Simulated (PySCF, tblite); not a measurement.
# C₆H₈FGaO: geometry, infrared bands and NMR shifts

What infrared bands and NMR shifts should C₆H₈FGaO (`C=C(C)C1=[CH][Ga]([F])[O]C1`) show?

Programs: tblite 0.8.0 and PySCF 2.14.0, with density-fitted response routines of our own. Each step states its level of theory. These are calculated values for one molecule in the gas phase, unless marked as measured. Atoms are numbered from 0 throughout.

## (1) Starting geometry

17 atoms, charge 0, multiplicity 1; geometry from: force field or distance geometry start.

Bonds of the start (Å): C0–C1 1.32, C1–C2 1.48, C1–C3 1.49, C3–C4 1.31, C4–Ga5 2.04, Ga5–F6 1.88, Ga5–O7 2.04, O7–C8 1.37, C8–C3 1.47, C0–H9 1.09, C0–H10 1.07, C2–H11 1.12, C2–H12 1.12, C2–H13 1.10, C4–H14 1.11, C8–H15 1.12, C8–H16 1.13.

## (2) Relaxing the molecule with GFN2-xTB

Job settings and geometry (Å):

```
{"job": {"kind": "relax", "xc": "GFN2-xTB", "basis": "xTB"}, "charge": 0, "multiplicity": 1}
C     -1.671000    -1.365900     0.264800
C     -1.067700    -0.211400     0.071100
C     -1.898200     0.921700    -0.388900
C      0.388700    -0.036100     0.312800
C      0.967400     1.123800     0.132000
Ga     2.946300     0.868500     0.578800
F      4.198500     2.168700     0.069500
O      2.498800    -1.080200     0.178000
C      1.277600    -1.100200     0.789900
H     -2.744700    -1.408200     0.071300
H     -1.215500    -2.275500     0.601700
H     -2.772300     0.474600    -0.917400
H     -1.363600     1.504800    -1.179100
H     -2.174300     1.603500     0.425500
H      0.510100     2.074200    -0.211600
H      1.322500    -1.181800     1.907700
H      0.790500    -2.068600     0.477200
```

Command:

```bash
> OMP_NUM_THREADS=1 python probes_run.py task.json out
```

One launch serves the whole session: the jobs run in the order shown.

Output:

```text
step      E/eV     max force
  0    -732.25798    3.091
  1    -732.55575    1.419
  2    -732.67253    1.118
  3    -732.83696    1.184
  4    -732.93186    0.742
  5    -732.99449    0.867
  6    -733.04983    0.804
  7    -733.09301    0.553
  8    -733.12802    0.458
  9    -733.15137    0.389
 10    -733.17093    0.341
 11    -733.18909    0.384
 12    -733.20962    0.398
 13    -733.23155    0.441
 14    -733.25182    0.349
 15    -733.26829    0.320
 16    -733.28130    0.254
 17    -733.29301    0.267
 18    -733.30452    0.267
 19    -733.31648    0.266
 20    -733.32953    0.325
 21    -733.34276    0.288
 22    -733.35415    0.262
 23    -733.36334    0.237
 24    -733.37051    0.221
 25    -733.37611    0.187
 26    -733.38011    0.132
 27    -733.38253    0.105
 28    -733.38404    0.117
 29    -733.38570    0.100
 30    -733.38751    0.094
 31    -733.38882    0.079
 32    -733.38977    0.076
 33    -733.39084    0.077
 34    -733.39198    0.086
 35    -733.39324    0.086
 36    -733.39444    0.076
 37    -733.39559    0.083
 38    -733.39662    0.078
 39    -733.39746    0.072
 40    -733.39810    0.068
 41    -733.39865    0.060
 42    -733.39926    0.055
 43    -733.39995    0.057
 44    -733.40065    0.075
 45    -733.40134    0.080
 46    -733.40225    0.079
 47    -733.40370    0.132
 48    -733.40569    0.156
 49    -733.40746    0.129
 50    -733.40852    0.077
 51    -733.40903    0.056
 52    -733.40935    0.049
 53    -733.40971    0.051
 54    -733.41006    0.045
 55    -733.41034    0.054
 56    -733.41055    0.049
 57    -733.41072    0.026
 58    -733.41087    0.030
 59    -733.41100    0.035
 60    -733.41114    0.041
 61    -733.41125    0.027
 62    -733.41132    0.017
 63    -733.41136    0.019
 64    -733.41140    0.024
 65    -733.41144    0.022
 66    -733.41147    0.013
 67    -733.41150    0.011
 68    -733.41151    0.011
 69    -733.41153    0.015
 70    -733.41156    0.013
 71    -733.41157    0.009
```

Along the way: (not every step is listed)

```tsv
step	energy from step 0 (eV)	largest force (eV/Å)
0	0.0000	3.0911
1	-0.2978	1.4188
2	-0.4146	1.1185
3	-0.5790	1.1837
4	-0.6739	0.7423
5	-0.7365	0.8667
6	-0.7919	0.8036
7	-0.8350	0.5531
8	-0.8700	0.4584
13	-0.9736	0.4410
18	-1.0465	0.2673
23	-1.1054	0.2365
28	-1.1261	0.1167
33	-1.1329	0.0765
38	-1.1386	0.0777
43	-1.1420	0.0569
48	-1.1477	0.1564
53	-1.1517	0.0514
58	-1.1529	0.0295
63	-1.1534	0.0186
66	-1.1535	0.0130
67	-1.1535	0.0114
68	-1.1535	0.0112
69	-1.1535	0.0153
70	-1.1536	0.0133
71	-1.1536	0.0092
```

Distances of close pairs at the start and the end, largest changes first:

```tsv
bond	before (Å)	after (Å)	change (Å)
Ga5–O7	2.039	1.812	-0.227
Ga5–F6	1.876	1.754	-0.122
C3–C8	1.466	1.536	+0.069
C4–H14	1.109	1.074	-0.035
C8–H16	1.128	1.097	-0.031
C2–H12	1.118	1.089	-0.030
C4–Ga5	2.045	2.015	-0.030
C2–H11	1.115	1.086	-0.029
```

The end geometry stands in the next job.

## (3) Vibrational analysis with GFN2-xTB

Job settings and geometry (Å):

```
{"job": {"kind": "ir", "xc": "GFN2-xTB", "basis": "xTB"}, "charge": 0, "multiplicity": 1}
C     -1.625069    -1.398387     0.379779
C     -1.088721    -0.215022     0.086710
C     -1.944585     0.912039    -0.415910
C      0.344033     0.066290     0.232923
C      0.901739     1.253097     0.008083
Ga     2.863478     0.964436     0.367294
F      4.459085     1.690217     0.419281
O      2.602228    -0.782381     0.774023
C      1.252030    -1.092872     0.669444
H     -2.681852    -1.566967     0.261323
H     -1.055010    -2.233368     0.744079
H     -2.975469     0.586682    -0.522211
H     -1.588425     1.258742    -1.384301
H     -1.916074     1.749806     0.278816
H      0.422271     2.163769    -0.298709
H      0.894309    -1.443432     1.645715
H      1.129036    -1.900618    -0.062971
```

Output:

```text
mode    cm-1     km/mol
  1      35.7      1.17
  2      69.7      5.84
  3      91.8     13.07
  4     144.1      4.73
  5     199.5     11.29
  6     203.2      3.05
  7     211.7     19.39
  8     239.3      2.38
  9     347.9      0.08
 10     374.8      1.90
 11     416.0     17.95
 12     459.3    114.25
 13     477.7     20.15
 14     539.9      0.07
 15     553.0     29.70
 16     647.1     13.76
 17     672.1     17.85
 18     712.3     12.74
 19     828.2      6.85
 20     901.9     25.99
 21     924.4     11.77
 22     964.2      8.09
 23     972.4      0.04
 24    1012.2      0.39
 25    1038.5      3.03
 26    1052.6     26.05
 27    1129.6     17.77
 28    1222.9      1.45
 29    1275.2      6.19
 30    1286.9      5.77
 31    1393.0      8.22
 32    1413.4      2.34
 33    1459.3      1.92
 34    1478.1      7.84
 35    1486.2      6.32
 36    1594.1     13.55
 37    1671.7     10.73
 38    2876.6     33.70
 39    2894.7     25.14
 40    3016.6     20.29
 41    3025.8     12.30
 42    3057.6     21.37
 43    3104.7      5.63
 44    3117.8     10.55
 45    3150.0     22.26
```

Which atoms move in the most intense modes:

```tsv
cm⁻¹	km/mol	atoms
459	114.2	F6 64 %, Ga5 25 %
553	29.7	O7 54 %
902	26.0	H9 41 %, H10 33 %, C0 24 %
1053	26.1	C8 27 %, O7 21 %, H11 15 %, C3 12 %
2877	33.7	H15 48 %, H16 43 %
2895	25.1	H16 51 %, H15 45 %
3058	21.4	H11 93 %
3150	22.3	H10 78 %, H9 13 %
```

## (4) NMR shieldings: PBE0/pcSseg-1

Settings changed since step 3:

```diff
@@ -1,2 +1,2 @@
-{"job": {"kind": "ir", "xc": "GFN2-xTB", "basis": "xTB"}, "charge": 0, "multiplicity": 1}
+{"job": {"kind": "nmr", "xc": "PBE0", "basis": "pcSseg-1"}, "charge": 0, "multiplicity": 1}
 C     -1.625069    -1.398387     0.379779
```

Method: GIAO PBE0/pcSseg-1 NMR shielding, non-relativistic, gas phase.

Output:

```text
coarse grid: 68752 points
cycle   1  E = -2332.2003690771  dE =  6.535e-01  |g| = 1.365e+00  |ddm| = 4.208e+00
cycle   2  E = -2331.6197518005  dE =  5.806e-01  |g| = 2.281e+00  |ddm| = 2.675e+00
cycle   3  E = -2332.4186652146  dE = -7.989e-01  |g| = 3.610e-01  |ddm| = 2.055e+00
cycle   4  E = -2332.4423153671  dE = -2.365e-02  |g| = 1.247e-01  |ddm| = 4.208e-01
cycle   5  E = -2332.4448149142  dE = -2.500e-03  |g| = 4.452e-02  |ddm| = 1.270e-01
cycle   6  E = -2332.4452457445  dE = -4.308e-04  |g| = 1.042e-02  |ddm| = 4.348e-02
cycle   7  E = -2332.4452712478  dE = -2.550e-05  |g| = 3.286e-03  |ddm| = 1.430e-02
cycle   8  E = -2332.4452735618  dE = -2.314e-06  |g| = 1.069e-03  |ddm| = 3.449e-03
final grid: 146328 points
cycle   9  E = -2332.4453002836  dE =  3.296e-07  |g| = 1.788e-03  |ddm| = 3.147e-03
cycle  10  E = -2332.4452988421  dE =  1.442e-06  |g| = 3.178e-03  |ddm| = 3.633e-03
cycle  11  E = -2332.4453009105  dE = -2.068e-06  |g| = 1.976e-04  |ddm| = 2.477e-03
cycle  12  E = -2332.4453009201  dE = -9.594e-09  |g| = 3.182e-05  |ddm| = 2.164e-04
cycle  13  E = -2332.4453009203  dE = -1.637e-10  |g| = 1.274e-05  |ddm| = 3.793e-05
converged SCF energy = -2332.4453009203

GIAO shielding tensors (ppm)
atom      isotropic    diamagn.    paramagn.     s11        s22        s33       span
  0 C       67.608     255.051    -187.443    -32.960     77.628    158.156    191.116
  1 C       40.003     260.098    -220.095    -74.817     36.823    158.003    232.820
  2 C      161.939     247.214     -85.275    145.443    155.857    184.518     39.075
  3 C       13.330     265.090    -251.760   -106.405     -3.213    149.608    256.012
  4 C       67.868     255.118    -187.250    -16.100     40.196    179.508    195.608
  5 Ga    1496.871    2641.447   -1144.576   1245.554   1586.207   1658.852    413.298
  6 F      338.955     475.928    -136.973    229.427    358.607    428.831    199.403
  7 O      231.878     399.729    -167.851     22.473    324.703    348.458    325.984
  8 C      117.178     243.847    -126.669     96.694    108.803    146.035     49.341
  9 H       26.241      30.528      -4.286     24.290     24.447     29.987      5.696
 10 H       26.129      32.911      -6.782     23.072     24.641     30.674      7.602
 11 H       29.773      29.346       0.427     25.432     28.809     35.078      9.646
 12 H       29.511      30.545      -1.034     25.303     28.867     34.364      9.060
 13 H       29.406      30.011      -0.605     25.200     28.610     34.407      9.207
 14 H       25.206      33.252      -8.046     22.761     23.854     29.002      6.241
 15 H       26.750      30.160      -3.410     20.430     26.982     32.838     12.407
 16 H       26.824      30.539      -3.715     20.638     27.063     32.769     12.131
```

It took 2.7 min on 1 thread of Intel Xeon at 2.50GHz, shared host; peak memory 1.1 GiB.

Shifts follow as δ = σ(reference) − σ, with reference shieldings (ppm) from runs at the same level and on the same kind of geometry: 1H TMS 31.72, 13C TMS 186.9, 19F CFCl3 170.9, 17O H2O 336.1. The references are single molecules in the gas phase, so shifts against H2O, NH3, PH3, H3PO4 or CFCl3 are not on the usual liquid scales and can be off by tens of ppm. Atoms listed in one row are averaged.

```tsv
atoms	environment	σ (ppm)	δ (ppm)
C3	fully substituted alkene carbon	13.3	173.6
C1	fully substituted alkene carbon	40.0	146.9
C0	terminal =CH2 carbon	67.6	119.3
C4	alkene CH	67.9	119.1
C8	allylic sp3 CH2 bonded to O	117.2	69.7
C2	allylic methyl carbon	161.9	25.0
H14	hydrogen on an alkene CH	25.21	6.51
H10	hydrogen on a terminal =CH2 carbon	26.13	5.59
H9	hydrogen on a terminal =CH2 carbon	26.24	5.48
H15, H16	hydrogen on an allylic sp3 CH2 bonded to O	26.79	4.93
H11, H12, H13	hydrogen on an allylic methyl carbon	29.56	2.15
Ga5	Ga bonded to C, F, O, in a 5-membered ring	1497	–
F6	fluorine bonded to Ga	339.0	-168.0
O7	oxygen bonded to C, Ga, in a 5-membered ring	231.9	104.2
```

The run also stored atomic charges by several schemes (e):

```tsv
atoms	Mulliken	IAO	Hirshfeld	ESP fit
C0	-0.04	-0.32	-0.09	-0.59
C1	-0.39	0.02	0.01	0.27
C2	-0.14	-0.42	-0.12	-0.57
C3	-0.24	0.02	0.00	0.19
C4	-0.41	-0.44	-0.17	-0.80
Ga5	1.16	1.10	0.61	1.10
F6	-0.49	-0.51	-0.30	-0.44
O7	-0.69	-0.61	-0.29	-0.58
C8	0.26	-0.05	-0.01	0.09
```

Mayer bond orders: C0–C1 1.97, C1–C2 1.09, C1–C3 1.00, C3–C4 1.76, C4–Ga5 0.89, Ga5–F6 0.85, Ga5–O7 0.85, O7–C8 0.95, C8–C3 1.01.

Ring of atoms C3, C4, Ga5, O7, C8: NICS(0) -6.5, NICS(1) -4.6, NICS(1)zz -7.2 ppm (means of both faces).

Orbitals, density, ELF and potential are computed afterwards from the orbital file.

Frontier orbitals at PBE0/pcSseg-1, with the share of their density that lies nearest to each atom:

```tsv
orbital	energy (eV)	lies on
HOMO	-7.29	C0 29 %; C1, C4 about 20 % each; C3 9 %
LUMO	-1.61	Ga5 18 %; C0, C3, C4 about 16 % each; C1 9 %
```

ELF in a plane through or near 13 of the atoms.

Ten even steps from ' ' (0.00) to '@' (1.00):
```
                                                        
                                                        
                                                        
                              ==##::                    
                ..    ....  ..@@@@%%                    
              --++--  ====....@@@@%%::==++              
            ..**%%%%====++--  %%@@++%%@@@@==            
            ..**##==%%==..::  ==--##@@@@@@++            
              ==####**++%%##==++@@++##@@%%..            
        ..    ..--++..==##..%%::..++..                  
      ::**++::--**--::==##::%%--++##==##**..            
      ==%%%%++==++++**==**%%--++@@==%%@@@@##            
      ==%%++##..::..%%--==++  ::==**%%@@@@%%            
      --##%%**..::++####@@@@..::**++++##%%--            
        --==--  ..::::%%@@@@--  --==....                
          ..          **@@@@..    ..                    
                        ====                            
                                                        
                                                        
                                                        
```
The map spans 14.4 Å across and 9.6 Å up, centred on the molecule. Atoms in the plane (x, y in Å): C0 (1.7, 1.3), C1 (1.1, 0.1), C2 (1.9, -1.2), C3 (-0.4, 0.0), C4 (-1.0, -1.2), Ga5 (-3.0, -0.6), F6 (-4.6, -1.2), O7 (-2.5, 1.1), C8 (-1.2, 1.3), H9 (2.8, 1.3), H10 (1.2, 2.2), H11 (2.9, -1.0), H14 (-0.6, -2.2).

On the surface of density 0.002 e/bohr³ the electrostatic potential runs from -1.57 V near O7 to 2.50 V near Ga5.

## (5) Results

```
                                                              quantity                                       value
                             strongest single infrared mode (GFN2-xTB)                        459 cm⁻¹, 114 km/mol
                                          zero-point energy (GFN2-xTB)                               76.8 kcal/mol
                                13C shifts against TMS (PBE0/pcSseg-1)  173.6, 146.9, 119.3, 119.1, 69.7, 25.0 ppm
1H shifts against TMS (PBE0/pcSseg-1, means over atoms taken as alike)            6.51, 5.59, 5.48, 4.93, 2.15 ppm
                              19F shifts against CFCl3 (PBE0/pcSseg-1)                                  -168.0 ppm
                                17O shifts against H2O (PBE0/pcSseg-1)                                   104.2 ppm
                                      shieldings of Ga (PBE0/pcSseg-1)                              Ga5 1496.9 ppm
                                 surface potential, least and greatest                          -1.57 V and 2.50 V
```

What this shows: Over 71 steps the energy fell by 1.154 eV; of the close pairs, Ga5–O7 changed most, 2.039 to 1.812 Å. No mode is imaginary among the 45: a minimum at this level. The strongest single mode, at 459 cm⁻¹, moves mainly F6. Unscaled tight-binding wavenumbers are off by several per cent, some by more. Its intensities can rank the bands wrongly. The most deshielded hydrogen is H14 (hydrogen on an alkene CH), at 6.51 ppm: attached to an sp2 carbon and in the plane of the double bond. At PBE0/pcSseg-1: Shielding is most anisotropic at Ga5 (span 413 ppm, paramagnetic term -1145 ppm). By nearest atom (PBE0/pcSseg-1), the HOMO sits on C0 29 %; C1, C4 about 20 % each and the LUMO on Ga5 18 %; C0, C3, C4 about 16 % each. Spin-orbit coupling is left out, which matters for shieldings and couplings at and beside the heavy atoms.
